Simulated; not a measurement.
# CsTi: one candidate of a structure search, part 2 of 3

Aim: relax a trial structure of CsTi and see where it ends.

DFT PBE, scalar-relativistic, plane waves, PAW.

### 4 Spin check on a coarse mesh

input.yaml

```yaml
crystal:
  lattice:
    - [5.4097529805, 0.0, 0.0]
    - [0.0, 5.4097529805, 0.0]
    - [0.0, 0.0, 23.8]
  atoms:
    - { symbol: Cs, position: [0.0, 0.0, 0.2941176471] }
    - { symbol: Ti, position: [0.5, 0.5, 0.2941176471], spin: 1.0 }
  periodic: [true, true, false]
basis:
  ecutwfc: 420
kpoints:
  mp_grid: { grid: [4, 4, 1] }
hamiltonian:
  xc: pbe
scf:
  occupations: { method: gaussian, width: 0.1 }
  lower_state_search: "off"
output:
  forces: true
  stress: true
  eigenvalues: true
  populations: true
magnetization:
  spin_polarized: true
```

Command:

```bash
$ dft run input.yaml --threads 1 --pin off --max-ram 2048MiB --backend cpu --events-out ev --progress --plain --runs-dir out
```

Standard output (excerpt; [...] marks lines left out):

```text
[...]
SCF converged after 60 iterations
Magnetization: 3.0001 μB (12.0000 up, 9.0000 down)
Absolute magnetization: 3.0050 μB (∫|ρ↑−ρ↓|, with the PAW one-centre terms)
Spin contamination: 0.0058 ħ² per cell (⟨S²⟩ above its minimum at these occupations)
Per-site moments (μB) at R_I (Å): [(0.0536590998970279, 1.577925119535471), (2.4214362640584914, 1.577925119535471)]
Free energy (F): -8166.203426 eV
[...]
        0.000000       0.000000       0.000000
  P = ½ c Tr σ = 0.3689 N/m
--- Band table (eV; the first three rows and the last of 12) ---
  k-point 0 ↑: bands = ["-60.1939", "-36.5448", "-36.5448", "-36.4831", "-25.9225", "-12.8060", "-12.7306", "-12.7306", "-5.0592", "-3.4127", "-2.8273", "-2.8273", "-2.4750", "-2.1799", "-2.0429"]
[...]
--- Löwdin populations: 2 sites ---
  site symbol       q [e]    m [muB]
     0     Cs      8.5212     0.0910
     1     Ti     12.2496     2.7476
  spilling = 0.010915 (of n_electrons = 21.000000)
```

Run time: 1.8 min. Hardware: 1 thread of Arm Neoverse V1, shared host; peak memory 0.83 GiB.

Per atom:

| atom | moment in the atom's sphere (μB) | Löwdin electrons |
| --- | --- | --- |
| Cs1 | 0.05 | 8.52 |
| Ti2 | 2.42 | 12.25 |

The Löwdin counts miss 0.23 of the 21 electrons, which the atomic orbitals do not span, so they are no charges.

The same cell is solved with trial moments on Ti. The largest site moment that stays is 2.42 μB and the cell's total 3.00 μB. The workflow keeps spin only above 0.25 μB on a site, so spin is kept from here on.

### 5 Final relaxation

The end of the coarse run is the new start.

input.yaml

```yaml
crystal:
  lattice:
    - [5.4097529805, 0.0, 0.0]
    - [0.0, 5.4097529805, 0.0]
    - [0.0, 0.0, 23.8]
  atoms:
    - { symbol: Cs, position: [0.0, 0.0, 0.2941176471] }
    - { symbol: Ti, position: [0.5, 0.5, 0.2941176471], spin: 2.66 }
  periodic: [true, true, false]
basis:
  ecutwfc: 420
kpoints:
  mp_grid: { grid: [10, 10, 1] }
hamiltonian:
  xc: pbe
scf:
  occupations: { method: gaussian, width: 0.1 }
output:
  forces: true
  stress: true
  eigenvalues: true
  populations: true
  write_density: true
  write_potential: true
  elf: true
  volumetric_format: npy
magnetization:
  spin_polarized: true
relax:
  adjacent_minimum: "off"
  f_tol: 0.01
  max_steps: 80
  cell: { stress_2d_tol: 0.02 }
```

Command:

```bash
$ dft run input.yaml --threads 1 --pin off --max-ram 2048MiB --backend cpu --events-out ev --progress --plain --runs-dir out
```

Standard output:

```text
Warning: where an SCF of this run starts from atoms to list the orders of its open shells, Ti (site 1, from 0) starts with 2.00 μB on its 3d shell, in the place of the 2.66 μB that the deck gives it: its open shells can hold no more by Hund's first rule. To start from spheres of the given moment, type scf.initial_density.shell_occupations: []
Warning: RAYON_NUM_THREADS=1 ignored (pool sized by the plan → 1); use --threads N
Engine: dft, aarch64-unknown-linux-gnu
Pseudopotentials: kind: paw
Pseudopotential: Cs, paw, valence charge 9, recommended cutoff 420 eV (normal), Cs.paw
Pseudopotential: Ti, paw, valence charge 12, recommended cutoff 420 eV (normal), Ti.paw
Functional definition: PBE
  parameter kappa = 0.804
  parameter beta = 0.06672455060314922
  exchange = pbe_x(kappa = kappa, mu = beta*pi^2/3)
  correlation = pbe_c(beta = beta)
Crystal: 2 atoms, lattice volume = 696.517 Å³
Basis set: ecut = 420 eV, 13531 PW (Γ), exchange–correlation on 80×80×320 points (8 copies of the dense FFT grid, shifted against one another)
Bands: 16, of which v1, the nominal top of the filled ones, is band 11 counted from 1 (10 counted from 0)
Symmetry: 16 space group operations
Space group: P4/mmm (ITA 123), of the structure as read, at distance tolerance 8.9e-5 Å
Magnetic group: BNS 123.339 (UNI 999), of the structure as read, at distance tolerance 8.9e-5 Å
k-points: 21 of 100
Non-local potential: Cs, projectors of the file, l = 0: 3, l = 1: 2, l = 2: 2, l = 3: 2
Non-local potential: Ti, projectors of the file, l = 0: 3, l = 1: 2, l = 2: 3, l = 3: 1
PAW form: soft (Blöchl's): semilocal exchange-correlation on the pseudo side does not see the compensation charge
PAW one-centre angular grid: Cs, 194 points (default); XC on 64 Gauss nodes
PAW one-centre angular grid: Ti, 590 points (default); XC on 64 Gauss nodes
Initial density: superposition of atomic densities (neutral atoms: chi_scale 0, normalization atom)
Starting moments: Σ|m| = 2.66 μB on 1 of 2 sites
Initial wavefunctions: pseudopotential atomic-orbital guess
Functional: x = pbe(κ = 0.804, μ = 0.2195149727645171), c = pbe(β = 0.06672455060314922)
SCF iter   1: F=—  HF=-8165.488123 eV  |F-HF|=—  |Δ(HF+E_count)|=         —  Δρ=1.29e-2 (↑1.29e-2 ↓1.63e-3)  dr2=2.31e0  dr2_m=2.74e-1  M=2.925 μB ∫|m|=2.927 μB  β_m=0.30  ethr=3.10e-3  ⟨swp⟩=11.2  Hψ=5371  notcnv=0
Mixer restart at iter 1: flushing history
preconditioner: auto → LDOS  [metal: Δε(μ)=0.000 eV  Ē_g=1.410 eV  σ=0.100 eV  W_gap=0.00  n_scr=38 (ndim 8)  ℏωp=3.1 eV  f_vac=0.714  D(μ)=15.93/eV (n_scr^D=102)]
spin=Collinear: LDOS preconditioning applied to the charge; magnetization (m = ρ↑ − ρ↓) channel mixes plain (no charge-response kernel on spin).
SCF iter   2: F=—  HF=-8165.732420 eV  |F-HF|=—  |Δ(HF+E_count)|=   2.44e-1  Δρ=9.63e-3 (↑9.63e-3 ↓1.32e-3)  dr2=1.28e0  dr2_m=1.40e-1  M=2.975 μB ∫|m|=2.977 μB  β_m=0.65  ethr=3.10e-3  ⟨swp⟩=2.6  Hψ=1323  notcnv=0  defer=27
SCF iter   3: F=—  HF=-8166.141084 eV  |F-HF|=—  |Δ(HF+E_count)|=   4.09e-1  Δρ=3.82e-3 (↑3.82e-3 ↓1.23e-3)  dr2=4.25e-2  dr2_m=3.27e-2  M=3.000 μB ∫|m|=3.010 μB  β_m=0.67  ethr=3.10e-3  ⟨swp⟩=3.9  Hψ=1831  notcnv=0  defer=27
SCF iter   4: F=—  HF=-8166.268926 eV  |F-HF|=—  |Δ(HF+E_count)|=         —  Δρ=5.45e-3 (↑5.45e-3 ↓3.82e-4)  dr2=5.83e-2  dr2_m=4.91e-2  M=3.000 μB ∫|m|=3.007 μB  β_m=1.00  ethr=2.02e-4  ⟨swp⟩=3.1  Hψ=1638  notcnv=0  defer=38  κ⁻¹=2.9e-3(r=2)
SCF iter   5: F=—  HF=-8166.216777 eV  |F-HF|=—  |Δ(HF+E_count)|=   5.21e-2  Δρ=1.28e-3 (↑1.28e-3 ↓4.22e-4)  dr2=2.11e-2  dr2_m=2.18e-3  M=3.000 μB ∫|m|=3.007 μB  β_m=0.67  ethr=2.38e-4  ⟨swp⟩=2.5  Hψ=1314  notcnv=0  defer=38
SCF iter   6: F=—  HF=-8166.220965 eV  |F-HF|=—  |Δ(HF+E_count)|=   4.19e-3  Δρ=1.15e-3 (↑1.15e-3 ↓2.85e-4)  dr2=4.20e-3  dr2_m=2.98e-3  M=3.000 μB ∫|m|=3.008 μB  β_m=0.76  ethr=1.00e-4  ⟨swp⟩=3.3  Hψ=1324  notcnv=0  defer=38
SCF iter   7: F=—  HF=-8166.223083 eV  |F-HF|=—  |Δ(HF+E_count)|=   2.12e-3  Δρ=3.29e-4 (↑3.29e-4 ↓1.11e-4)  dr2=7.12e-4  dr2_m=2.06e-4  M=3.000 μB ∫|m|=3.008 μB  β_m=0.78  ethr=2.00e-5  ⟨swp⟩=2.2  Hψ=1262  notcnv=0  defer=38
SCF iter   8: F=—  HF=-8166.223242 eV  |F-HF|=—  |Δ(HF+E_count)|=   1.59e-4  Δρ=2.52e-4 (↑2.52e-4 ↓3.56e-5)  dr2=2.69e-4  dr2_m=1.10e-4  M=3.000 μB ∫|m|=3.008 μB  β_m=0.89  ethr=3.39e-6  ⟨swp⟩=2.9  Hψ=1196  notcnv=0  defer=38
SCF iter   9: F=—  HF=-8166.223357 eV  |F-HF|=—  |Δ(HF+E_count)|=   1.14e-4  Δρ=1.09e-4 (↑1.09e-4 ↓1.98e-5)  dr2=4.35e-5  dr2_m=2.06e-5  M=3.000 μB ∫|m|=3.008 μB  β_m=0.93  ethr=1.28e-6  ⟨swp⟩=2.2  Hψ=821  notcnv=0  defer=38
SCF iter  10: F=—  HF=-8166.223382 eV  |F-HF|=—  |Δ(HF+E_count)|=   2.51e-5  Δρ=3.23e-5 (↑3.23e-5 ↓7.72e-6)  dr2=3.44e-6  dr2_m=1.94e-6  M=3.000 μB ∫|m|=3.008 μB  β_m=0.97  ethr=2.07e-7  ⟨swp⟩=2.8  Hψ=1345  notcnv=0  defer=38
SCF iter  11: F=—  HF=-8166.223385 eV  |F-HF|=—  |Δ(HF+E_count)|=   3.39e-6  Δρ=7.43e-6 (↑7.43e-6 ↓1.93e-6)  dr2=2.22e-7  dr2_m=9.20e-8  M=3.000 μB ∫|m|=3.008 μB  β_m=0.97  ethr=1.64e-8  ⟨swp⟩=2.5  Hψ=1153  notcnv=0  defer=38
SCF iter  12: F=—  HF=-8166.223385 eV  |F-HF|=—  |Δ(HF+E_count)|=   3.30e-7  Δρ=1.03e-6 (↑1.03e-6 ↓7.03e-7)  dr2=8.27e-9  dr2_m=2.98e-9  M=3.000 μB ∫|m|=3.008 μB  β_m=0.98  ethr=1.06e-9  ⟨swp⟩=2.8  Hψ=1220  notcnv=0  defer=38
SCF iter  13: F=-8166.223386 eV  HF=-8166.223386 eV  |F-HF|=2.60e-9  |Δ(HF+E_count)|=   2.91e-8  Δρ=3.73e-7 (↑3.73e-7 ↓2.64e-7)  dr2=1.19e-9  dr2_m=4.57e-10  M=3.000 μB ∫|m|=3.008 μB  ethr=3.94e-11  ⟨swp⟩=15.8  Hψ=6444  notcnv=0
the search or the solves at the SCF's close seem to have found levels that the self-consistency loop had missed (the run counts 1). By its estimate they hold under 1e-12 electrons; where the run keeps them, the occupations were computed again with them
SCF 1 converged in 13 iterations: F = -8166.223386 eV  dr2 = 1.19e-9
relax step   1: F+E_penalty+E_count = -8166.22338551 eV  Δ(F+E_penalty+E_count) = +0.000e0 eV  max|allowed force component| = 7.396e-31 eV/Å  Δτ_max = 0.0000 Å  P = +0.314 N/m  Ω = 696.517 Å³  fix = [c, alpha, beta]  reactions: c +0.000 N/m  (13 SCF iters, dr2 threshold 1.00e-7 eV, accepted)
[... 14 lines left out ...]
relax step   2: F+E_penalty+E_count = -8166.22802619 eV  Δ(F+E_penalty+E_count) = -4.641e-3 eV  max|allowed force component| = 3.451e-30 eV/Å  Δτ_max = 0.0000 Å  P = +0.276 N/m  Ω = 702.569 Å³  energy of the carried Pulay correction = -3.349e-5 eV  fix = [c, alpha, beta]  reactions: c +0.000 N/m  (5 SCF iters, dr2 threshold 2.00e-7 eV, accepted)
[... 13 lines left out ...]
relax step   3: F+E_penalty+E_count = -8166.24576138 eV  Δ(F+E_penalty+E_count) = -1.774e-2 eV  max|allowed force component| = 3.451e-30 eV/Å  Δτ_max = 0.0000 Å  P = +0.032 N/m  Ω = 749.109 Å³  energy of the carried Pulay correction = -2.817e-4 eV  fix = [c, alpha, beta]  reactions: c +0.000 N/m  (7 SCF iters, dr2 threshold 1.90e-7 eV, accepted)
[... 13 lines left out ...]
relax step   4: F+E_penalty+E_count = -8166.24601113 eV  Δ(F+E_penalty+E_count) = -2.498e-4 eV  max|allowed force component| = 4.802e-24 eV/Å  Δτ_max = 0.0000 Å  P = +0.009 N/m  Ω = 754.348 Å³  energy of the carried Pulay correction = -3.087e-4 eV  fix = [c, alpha, beta]  reactions: c +0.000 N/m  (7 SCF iters, dr2 threshold 2.53e-9 eV, accepted)
[... 25 lines left out ...]
relax step   5: F+E_penalty+E_count = -8166.24630821 eV  Δ(F+E_penalty+E_count) = -2.971e-4 eV  max|allowed force component| = 4.793e-24 eV/Å  Δτ_max = 0.0000 Å  P = +0.010 N/m  Ω = 754.348 Å³  fix = [c, alpha, beta]  reactions: c +0.000 N/m  stress off target by 9.56e-3 N/m on what of the cell is left free  SCF on the basis re-selected at this cell (its energy is not comparable with the rows above)  (18 SCF iters)
basis re-selected at this cell: Δ(F+E_penalty+E_count) = -2.971e-4 eV, ΔP = +0.001 N/m vs the last step (what re-selecting the basis moved, of the pressure what is left beyond the Pulay correction that the steps carried, after the strain that the cell walked since its last selection, with what the two solves' SCF thresholds leave and, on support functions, any second-order correction that the steps lacked; it is no measure of the basis error at this ecutwfc). This SCF's stress stands 9.56e-3 N/m from its target on what of the cell is left free (relax.cell.stress_2d_tol is 2.00e-2 N/m) and its largest allowed force component is 4.79e-24 eV/Å (relax.f_tol is 1.00e-2 eV/Å): within both
WARN: The input density's exchange-correlation potential varies sharply where the density is thin. Do not read a vacuum level from v_tot or v_xc, or from such a field of the output density. On a cell that repeats whose density bears no net charge and no dipole along the vacuum's axis use v_es (v_loc + v_h of the components); under efield.dipole_correction with no amplitude use v_es + v_field, which holds any external_charges[].barrier, or the levels of the report's work_function block, which leave it out; under a non-zero efield.amplitude the vacuum is tilted and has no level; on a cell that repeats and bears such a dipole with no correction it is tilted too, and efield.dipole_correction with no amplitude gives each side of its ramp a level where efield: is served; in a cell that repeats whose density bears a net charge (total_charge, or a fill off its count) it is curved and has none; of a slab under crystal.periodic whose density bears no net charge use v_es, which has a level on each side, short of where the two are joined; of another it falls or rises all the way out and has none; of a slab beside external_charges read slab_vacuum_level instead, which it has where they leave it neutral. The grid or the basis barely resolves most such structure, and the values can differ between equally converged runs; as a rule a tighter scf.convergence.dr2_threshold does not remove it. Where the density itself ripples (under the LDA too) a higher basis.ecutwfc lessens it. The files hold the spikes' plane waves up to the density's cutoff. Files: v_tot and the like, and their columns of v_z.tsv (output.write_potential); v_xc and the like, and their columns of v_comp_z.tsv (output.write_potential_components); where files of the output density stand in their place, no point of their own thin density is over the threshold below, and this is of outcome.potential() and, of a run that writes arrays (npy), the arrays of these names. Measured: with its Gaussian average of σ = 0.25 Å subtracted twice, the exchange-correlation potential is over 0.1 eV at 4 of the grid points where the equally averaged density (valence and model cores) is under 1e-3 e/Å³, and 0.200 eV at the most among them, at an averaged density of 4.7e-8 e/Å³. See output.write_potential in the manual, Limitations
SCF converged after 18 iterations
Magnetization: 2.9999 μB (11.9999 up, 9.0001 down)
Absolute magnetization: 3.0042 μB (∫|ρ↑−ρ↓|, with the PAW one-centre terms)
Spin contamination: 0.0068 ħ² per cell (⟨S²⟩ above its minimum at these occupations)
Per-site moments (μB) at R_I (Å): [(0.04588492616878837, 1.6421256439603966), (2.479543805676618, 1.6421256439603966)]
Free energy (F): -8166.246308 eV
Harris-Foulkes:  -8166.246308 eV  (|F-HF|=2.82e-9)
Internal energy: -8166.235231 eV  (E = F + TS)
E sigma→0 (E₀):  -8166.240770 eV
Entropy (-TS):   -0.011077 eV (-5.539 meV/atom)
Fermi energy:    -2.618789 eV
--- Per-component energies (eV) ---
  E_band       = -476.334488
  E_kinetic    = 411.565028
  E_local      = -8335.801222  (includes V_loc(G=0)·N_el)
  E_nonlocal   = 45.938977
  E_hartree    = 3920.268206
  E_xc         = -266.764364
  E_vxc        = -241.553058  (∫ρ·V_xc dr)
  E_paw        = -6117.984701  (= ΣΔE_a)
  E_vpaw       = -197.020749  (= ΣTr[D̂ρ^β])
  E_aug_tail   = 0.000123  (compensation charges beyond the density's cutoff)
  E_ewald      = 2176.542721
  E_smearing   = -0.011077  (= −TS)
  E_closure    = 0.000000  (closes the sum)
  Σ components = -8166.246308   (vs F -8166.246308, Δ=0.00e0)
--- Forces (eV/Å), atoms counted from 1 ---
  atom   1  Cs     0.00000000     0.00000000     0.00000000
  atom   2  Ti     0.00000000    -0.00000000     0.00000000
  max |Σ_I F_I| component: 9.61e-24 eV/Å
--- 2D stress c σ (N/m, compression-positive) ---
        0.009562       0.000000       0.000000
        0.000000       0.009562       0.000000
        0.000000       0.000000       0.000000
  P = ½ c Tr σ = 0.0096 N/m
--- Band table (eV; the first three rows and the last of 42) ---
  k-point 0 ↑: bands = ["-60.1023", "-36.4572", "-36.4572", "-36.3940", "-25.9918", "-12.8687", "-12.7850", "-12.7850", "-4.9212", "-3.2166", "-2.7514", "-2.7514", "-2.3340", "-2.0670", "-1.9862", "-0.6814"]
  k-point 1 ↑: bands = ["-60.1023", "-36.4572", "-36.4572", "-36.3940", "-25.9917", "-12.8682", "-12.7925", "-12.7848", "-4.8565", "-3.1886", "-2.7610", "-2.7479", "-2.3132", "-2.0565", "-1.9670", "-0.7003"]
  k-point 2 ↑: bands = ["-60.1023", "-36.4572", "-36.4572", "-36.3940", "-25.9912", "-12.8668", "-12.8118", "-12.7843", "-4.6694", "-3.1139", "-2.7846", "-2.7387", "-2.2524", "-2.0335", "-1.9182", "-1.1795"]
  k-point 20 ↓: bands = ["-58.2002", "-34.6065", "-34.6065", "-34.4115", "-25.9709", "-12.8357", "-12.8165", "-12.8165", "-3.1741", "-1.6840", "-1.2242", "-1.2242", "-1.1475", "-0.9843", "-0.9843", "-0.4983"]
--- Relaxed structure (4 steps of the walk, 4 accepted, 1 SCFs on fresh bases) ---
  F+E_penalty+E_count = -8166.24630821 eV   max|allowed force component| = 4.793e-24 eV/Å   (the final SCF, on the basis selected at the relaxed cell)
  cell:  # Å, volume = 754.3481 Å³
    - [5.629857834689565, 0.0, 0.0]
    - [0.0, 5.629857834689565, 0.0]
    - [0.0, 0.0, 23.8]
  atoms:
    - { symbol: Cs, position: [-3.237898452517006e-46, 6.475796905034012e-47, 0.2941176471] }
    - { symbol: Ti, position: [0.49999999999999994, 0.49999999999999994, 0.2941176471] }
--- Löwdin populations: 2 sites ---
  site symbol       q [e]    m [muB]
     0     Cs      8.5408     0.0665
     1     Ti     12.2420     2.7798
  spilling = 0.010342 (of n_electrons = 21.000000)
```

It took 4.3 min on 1 thread of Arm Neoverse V1, shared host; peak memory 1.1 GiB.

Step by step:

| step | energy from step 1 (eV/cell) | largest force component (eV/Å) | area (Å²) |
| --- | --- | --- | --- |
| 1 | 0.0000 | 0.0000 | 29.265 |
| 2 | -0.0046 | 0.0000 | 29.520 |
| 3 | -0.0224 | 0.0000 | 31.475 |
| 4 | -0.0226 | 0.0000 | 31.695 |
| 5 | -0.0229 | 0.0000 | 31.695 |

Step 1 is the start. The plane-wave basis is chosen anew at step 5, where the geometry repeats and the energy can jump.

|  | before | after |
| --- | --- | --- |
| a (Å) | 5.410 | 5.630 |
| b (Å) | 5.410 | 5.630 |
| γ (°) | 90.0 | 90.0 |
| area (Å²/atom) | 14.63 | 15.85 |
| thickness between outermost nuclei (Å) | 0.00 | 0.00 |
| shortest distance (Å) | 3.825 | 3.981 |
| layer group | p4/mmm (No. 61) | p4/mmm (No. 61) |

By site:

| atom | moment in the atom's sphere (μB) | Löwdin electrons |
| --- | --- | --- |
| Cs1 | 0.05 | 8.54 |
| Ti2 | 2.48 | 12.24 |

The Löwdin counts miss 0.22 of the 21 electrons, which the atomic orbitals do not span, so they are no charges.

Density in a lattice plane of the grid's cell (edges 5.63 and 5.63 Å, at 0.294 of the third edge), which holds Cs and Ti.

Ten even steps from ' ' (-0.06 e/Å³) to '@' (10.17 e/Å³):
```
    ....                                  ....  
......                                      ....
..                                              
                                                
                                                
                                                
                                                
                    ..--==--..                  
                  ..==##%%##==..                
                  ::++%%@@%%++::                
                  ..==##%%##==..                
                    ..--==--..                  
                                                
                                                
                                                
                                                
..                                              
......                                      ....
    ....                                  ....  
      ..                                  ..    
```
Columns run along the first of these edges and rows up along the second, over one cell in 24 and 20 even steps from the bottom left corner. Atoms in the plane (fractional): Cs at (1.00, 0.00), Ti at (0.50, 0.50).

ELF in the same plane.

Values, 12 rows by 12 columns:
```
0.39 0.76 0.87 0.44 0.08 0.21 0.38 0.21 0.08 0.44 0.87 0.76
0.88 0.87 0.66 0.16 0.12 0.41 0.57 0.41 0.12 0.16 0.66 0.87
0.58 0.44 0.16 0.08 0.13 0.21 0.29 0.21 0.13 0.08 0.16 0.44
0.08 0.08 0.12 0.13 0.03 0.08 0.35 0.08 0.03 0.13 0.12 0.08
0.12 0.21 0.41 0.21 0.08 0.41 0.58 0.41 0.08 0.21 0.41 0.21
0.23 0.38 0.57 0.29 0.35 0.58 0.02 0.58 0.35 0.29 0.57 0.38
0.12 0.21 0.41 0.21 0.08 0.41 0.58 0.41 0.08 0.21 0.41 0.21
0.08 0.08 0.12 0.13 0.03 0.08 0.35 0.08 0.03 0.13 0.12 0.08
0.58 0.44 0.16 0.08 0.13 0.21 0.29 0.21 0.13 0.08 0.16 0.44
0.88 0.87 0.66 0.16 0.12 0.41 0.57 0.41 0.12 0.16 0.66 0.87
0.39 0.76 0.87 0.44 0.08 0.21 0.38 0.21 0.08 0.44 0.87 0.76
0.03 0.39 0.88 0.58 0.08 0.12 0.23 0.12 0.08 0.58 0.88 0.39
```
Columns run along the first of these edges and rows up along the second, over one cell in 12 and 12 even steps from the bottom left corner. Atoms in the plane (fractional): Cs at (1.00, 0.00), Ti at (0.50, 0.50).

Both are smooth fields of the valence electrons: close to the nuclei they are not physical.

Spin density (up less down) in a lattice plane of the grid's cell (edges 5.63 and 5.63 Å, at 0.294 of the third edge), which holds Cs and Ti.

Ten even steps from ' ' (-0.01 e/Å³) to '@' (1.72 e/Å³):
```
                                                
                                                
                                                
                                                
                                                
                                                
                        ..                      
                      ::--::                    
                    ::++##++::                  
                  ::==%%@@%%==::                
                    ::++##++::                  
                      ::--::                    
                        ..                      
                                                
                                                
                                                
                                                
                                                
                                                
                                                
```
Columns run along the first of these edges and rows up along the second, over one cell in 24 and 20 even steps from the bottom left corner. Atoms in the plane (fractional): Cs at (1.00, 0.00), Ti at (0.50, 0.50).

The highest ELF values outside the cores: 0.76 outside the outer layer, 1.9 Å from Ti.

[end of part 2 of 3]
